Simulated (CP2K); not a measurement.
# CHBOS2 (SMILES O=C1SB1S), step by step

Aim: energy and gradient (PM6), then energy and forces, then energy and forces, then energy and gradient, then energy and gradient, then energy and forces of CHBOS2. 

The calculation is run with CP2K 2026.2.

5 further runs of the same task are left out: 5 set aside as unsound or not needed.

## Step 1: The system as given

The species is CHBOS2 (6 atoms), meant as a singlet with charge 0. SMILES: `O=C1SB1S`. One bond was lengthened or shortened from a relaxed shape.

Bond lengths: O1–C2 1.178 Å, C2–S3 1.886 Å, C2–B4 1.483 Å, S3–B4 1.778 Å, B4–S5 1.590 Å, S5–H6 1.332 Å. Angles: O1–C2–S3 129.8°, O1–C2–B4 167.9°, S3–C2–B4 62.3°, C2–S3–B4 47.6°, C2–B4–S3 70.0°, C2–B4–S5 147.9°, S3–B4–S5 142.1°, B4–S5–H6 96.7°.

## Step 2: Energy and forces at PM6 (run 1)

job.inp

```
&global
  project job
  run_type ENERGY_FORCE
  print_level MEDIUM
&end global

&force_eval
  method QS
  &dft
    charge 0
    multiplicity 1
    &qs
      method PM6
      eps_default 1.0E-10
      &se
        &coulomb
          cutoff [angstrom] 50
          rc_range [angstrom] 0
        &end coulomb
        &exchange
          cutoff [angstrom] 50
          rc_range [angstrom] 0
        &end exchange
      &end se
    &end qs
    &poisson
      periodic NONE
      poisson_solver ANALYTIC
    &end poisson
    &scf
      scf_guess ATOMIC
      eps_scf 1.0E-07
      max_scf 150
      added_mos 4
      &diagonalization
        algorithm STANDARD
      &end diagonalization
      &mixing
        method DIRECT_P_MIXING
        alpha 0.4
      &end mixing
    &end scf
    &print
      &moments
        periodic F
        reference COM
        max_moment 1
      &end moments
      &mo ON
        energies T
        occupation_numbers T
        ndigits 6
        &each
          qs_scf 0
        &end each
        add_last NUMERIC
      &end mo
      &hirshfeld OFF
      &end hirshfeld
    &end print
  &end dft
  &subsys
    &cell
      abc [angstrom] 11.8 11.5 9.2
      periodic NONE
    &end cell
    &coord
      O      7.821510     6.134884     5.206006
      C      6.746260     5.751924     4.912936
      S      6.050470     3.998524     4.905736
      B      5.333810     5.573364     4.497446
      S      3.978491     6.246586     4.008634
      H      4.423550     7.501476     3.993994
    &end coord
  &end subsys
  &print
    &forces ON
    &end forces
  &end print
&end force_eval
```

Command:

```
$ OMP_NUM_THREADS=1 cp2k.psmp job.inp > job.out
```

What it wrote:

```text
CP2K| version string:                                       CP2K version 2026.2
[...]
 GLOBAL| Method name                                                        CP2K
[...]
 GLOBAL| Run type                                                   ENERGY_FORCE
[...]
                             - Atoms:                                          6
[...]
                             - Spherical basis functions:                     31
[...]
 Number of electrons:                                                         26
[...]
     1 P_Mix/Diag. 0.40E+00    0.0     0.84912024       -25.6687076515 -2.57E+01
[...]
    26 DIIS/Diag.  0.10E-06    0.0     0.00000008       -30.5505109169 -1.42E-13
  *** SCF run converged in    26 steps ***
  Core-core repulsion energy [eV]:                           1443.13816795779826
  Core Hamiltonian energy [eV]:                             -1303.62138710000795
  Two-electron integral energy [eV]:                        -1941.67692086446300
  Electronic energy [eV]:                                   -2274.45984753223956
  Total energy [eV]:                                         -831.32167957444096
  Atomic reference energy [eV]:                               830.49431011195998
  Heat of formation [kcal/mol]:                               -19.07959457586781
[...]
 SE_DIPOLE| Moment [Debye]          2.19105328      -2.44976865       0.96980072
 SE_DIPOLE| Derivative [a.u.]       0.00000000       0.00000000       0.00000000
 ENERGY| Total FORCE_EVAL ( QS ) energy [hartree]            -30.550510916928040
 FORCES| Atomic forces [hartree/bohr]
 FORCES|   Atom     x               y               z               |f|
 FORCES|      1 -2.03010913E-02 -3.37663741E-03 -6.21094039E-03   2.14967851E-02
 FORCES|      2  6.42262007E-02  1.39837876E-02  1.86160119E-02   6.83162285E-02
 FORCES|      3 -2.17510847E-03 -7.51354043E-03  1.01142294E-04   7.82269879E-03
 FORCES|      4  3.34979826E-02 -4.79373165E-02  1.56629276E-02   6.05427820E-02
 FORCES|      5 -7.39381966E-02  3.13560678E-02 -2.61921828E-02   8.44753831E-02
 FORCES|      6 -1.30978696E-03  1.34876389E-02 -1.97695859E-03   1.36945357E-02
 FORCES| Sum    -4.99600361E-16  6.93889390E-17 -6.93889390E-17
 FORCES| Total atomic force                                       5.09146512E-16
[...]
```

It took 1.1 s on 1 thread of AMD EPYC 7R43 (Zen 3), shared host; peak memory 0.18 GiB.

## Step 3: Energy and forces at PM6 (run 2)

run.inp

```
&GLOBAL
    PROJECT run
    RUN_TYPE ENERGY_FORCE
    PRINT_LEVEL MEDIUM
&END GLOBAL
&FORCE_EVAL
    METHOD Quickstep
    &DFT
        &QS
            METHOD PM6
            EPS_DEFAULT 1.0E-10
            &SE
                &COULOMB
                    CUTOFF [angstrom] 50
                    RC_RANGE [angstrom] 0
                &END COULOMB
                &EXCHANGE
                    CUTOFF [angstrom] 50
                    RC_RANGE [angstrom] 0
                &END EXCHANGE
            &END SE
        &END QS
        &POISSON
            PERIODIC NONE
            POISSON_SOLVER ANALYTIC
        &END POISSON
        &SCF
            SCF_GUESS ATOMIC
            EPS_SCF 1.0E-07
            MAX_SCF 150
            ADDED_MOS 4
            &DIAGONALIZATION
                ALGORITHM STANDARD
            &END DIAGONALIZATION
            &MIXING
                METHOD DIRECT_P_MIXING
                ALPHA 0.4
            &END MIXING
        &END SCF
        &PRINT
            &MOMENTS
                PERIODIC F
                REFERENCE COM
                MAX_MOMENT 1
            &END MOMENTS
            &MO ON
                ENERGIES T
                OCCUPATION_NUMBERS T
                NDIGITS 6
                &EACH
                    QS_SCF 0
                &END EACH
                ADD_LAST NUMERIC
            &END MO
            &HIRSHFELD OFF
            &END HIRSHFELD
        &END PRINT
    &END DFT
    &SUBSYS
        &CELL
            ABC 11.9 11.5 9.2
            PERIODIC NONE
        &END CELL
        &COORD
            O      7.909136     6.116194     5.219576
            C      6.833886     5.733234     4.926506
            S      6.138096     3.979834     4.919306
            B      5.421436     5.554674     4.511016
            S      3.990864     6.265276     3.995064
            H      4.435924     7.520166     3.980424
        &END COORD
    &END SUBSYS
    &PRINT
        &FORCES ON
        &END FORCES
    &END PRINT
&END FORCE_EVAL
```

Command:

```
$ OMP_NUM_THREADS=1 cp2k.psmp -i run.inp > run.out 2>&1
```

What it wrote:

```text
CP2K| version string:                                       CP2K version 2026.2
[...]
 GLOBAL| Method name                                                        CP2K
[...]
 GLOBAL| Run type                                                   ENERGY_FORCE
[...]
                             - Atoms:                                          6
[...]
                             - Spherical basis functions:                     31
[...]
 Number of electrons:                                                         26
[...]
     1 P_Mix/Diag. 0.40E+00    0.0     0.85400818       -25.7123478025 -2.57E+01
[...]
    26 DIIS/Diag.  0.84E-07    0.0     0.00000009       -30.5604638786 -9.95E-14
  *** SCF run converged in    26 steps ***
  Core-core repulsion energy [eV]:                           1429.65959376699857
  Core Hamiltonian energy [eV]:                             -1304.03508233753428
  Two-electron integral energy [eV]:                        -1914.43404972905728
  Electronic energy [eV]:                                   -2261.25210720206314
  Total energy [eV]:                                         -831.59251343506423
  Atomic reference energy [eV]:                               830.49431011195998
  Heat of formation [kcal/mol]:                               -25.32517226810304
[...]
 SE_DIPOLE| Moment [Debye]          1.83644283      -2.19336554       0.83254511
 SE_DIPOLE| Derivative [a.u.]       0.00000000       0.00000000       0.00000000
 ENERGY| Total FORCE_EVAL ( QS ) energy [hartree]            -30.560463878602121
 FORCES| Atomic forces [hartree/bohr]
 FORCES|   Atom     x               y               z               |f|
 FORCES|      1 -1.98993222E-02 -3.64044308E-03 -6.05568115E-03   2.11165131E-02
 FORCES|      2  6.30597740E-02  1.64743135E-02  1.79763038E-02   6.76098040E-02
 FORCES|      3 -4.57961718E-03 -4.88658434E-03 -9.52372492E-04   6.76451132E-03
 FORCES|      4 -1.46781793E-02 -2.57285864E-02 -1.52331426E-03   2.96602359E-02
 FORCES|      5 -2.41211067E-02  5.84197520E-03 -8.10896579E-03   2.61096110E-02
 FORCES|      6  2.18451338E-04  1.19393252E-02 -1.33597016E-03   1.20158239E-02
 FORCES| Sum     4.57966998E-16  1.11022302E-16 -7.28583860E-17
 FORCES| Total atomic force                                       4.76831277E-16
[...]
```

Run time: 1.1 s. Hardware: 1 thread of AMD EPYC 7R43 (Zen 3), shared host; peak memory 0.18 GiB.

## Step 4: Energy and gradient at PM6 (run 3)

calc.inp

```
&GLOBAL
  PROJECT_NAME calc
  RUN_TYPE ENERGY_FORCE
  PRINT_LEVEL MEDIUM
&END

&FORCE_EVAL
  METHOD QUICKSTEP
  &DFT
    # Quickstep
    &QS
      METHOD PM6
      EPS_DEFAULT 1.0E-10
      &SE
        &COULOMB
          CUTOFF [angstrom] 50
          RC_RANGE [angstrom] 0
        &END
        &EXCHANGE
          CUTOFF [angstrom] 50
          RC_RANGE [angstrom] 0
        &END
      &END
    &END
    &POISSON
      PERIODIC NONE
      POISSON_SOLVER ANALYTIC
    &END
    &SCF
      SCF_GUESS ATOMIC
      EPS_SCF 1.0E-07
      MAX_SCF 150
      ADDED_MOS 4
      &DIAGONALIZATION
        ALGORITHM STANDARD
      &END
      &MIXING
        METHOD DIRECT_P_MIXING
        ALPHA 0.4
      &END
    &END
    &PRINT
      &MOMENTS
        PERIODIC F
        REFERENCE COM
        MAX_MOMENT 1
      &END
      &MO ON
        ENERGIES T
        OCCUPATION_NUMBERS T
        NDIGITS 6
        &EACH
          QS_SCF 0
        &END
        ADD_LAST NUMERIC
      &END
      &HIRSHFELD OFF
      &END
    &END
  &END
  &SUBSYS
    # vacuum box
    &CELL
      ABC 12 11.6 9.3
      PERIODIC NONE
    &END
    &COORD
      O      7.996805     6.147482     5.283162
      C      6.921555     5.764522     4.990092
      S      6.225765     4.011122     4.982892
      B      5.509105     5.585962     4.574602
      S      4.003195     6.333987     4.031478
      H      4.448255     7.588878     4.016838
    &END
  &END
  &PRINT
    &FORCES ON
    &END
  &END
&END
```

Command:

```
$ OMP_NUM_THREADS=1 cp2k.psmp -i calc.inp > calc.out 2>&1
```

What it wrote:

```text
CP2K| version string:                                       CP2K version 2026.2
[...]
 GLOBAL| Method name                                                        CP2K
[...]
 GLOBAL| Run type                                                   ENERGY_FORCE
[...]
                             - Atoms:                                          6
[...]
                             - Spherical basis functions:                     31
[...]
 Number of electrons:                                                         26
[...]
     1 P_Mix/Diag. 0.40E+00    0.0     0.85820395       -25.7459811255 -2.57E+01
[...]
    26 DIIS/Diag.  0.74E-07    0.0     0.00000010       -30.5617455945 -4.26E-14
  *** SCF run converged in    26 steps ***
  Core-core repulsion energy [eV]:                           1416.82806324793046
  Core Hamiltonian energy [eV]:                             -1304.35800976219934
  Two-electron integral energy [eV]:                        -1888.19488836909954
  Electronic energy [eV]:                                   -2248.45545394674946
  Total energy [eV]:                                         -831.62739069881866
  Atomic reference energy [eV]:                               830.49431011195998
  Heat of formation [kcal/mol]:                               -26.12946114088124
[...]
 SE_DIPOLE| Moment [Debye]          1.48297307      -1.94999519       0.69711868
 SE_DIPOLE| Derivative [a.u.]       0.00000000       0.00000000       0.00000000
 ENERGY| Total FORCE_EVAL ( QS ) energy [hartree]            -30.561745594516957
 FORCES| Atomic forces [hartree/bohr]
 FORCES|   Atom     x               y               z               |f|
 FORCES|      1 -1.96368695E-02 -3.87383353E-03 -5.94709056E-03   2.08801608E-02
 FORCES|      2  6.26713790E-02  1.85692205E-02  1.76206590E-02   6.76978974E-02
 FORCES|      3 -6.60428546E-03 -2.88482463E-03 -1.81386089E-03   7.43161429E-03
 FORCES|      4 -4.93201233E-02 -1.00572412E-02 -1.38504078E-02   5.22059045E-02
 FORCES|      5  1.15293568E-02 -1.24260626E-02  4.83536445E-03   1.76270771E-02
 FORCES|      6  1.36054249E-03  1.06727415E-02 -8.44664207E-04   1.07922168E-02
 FORCES| Sum     5.55111512E-16  2.49800181E-16 -3.12250226E-16
 FORCES| Total atomic force                                       6.84141158E-16
[...]
```

Run time: 1.1 s. Hardware: 1 thread of AMD EPYC 7R43 (Zen 3), shared host; peak memory 0.18 GiB.

(Part 1 of 2 ends here.)
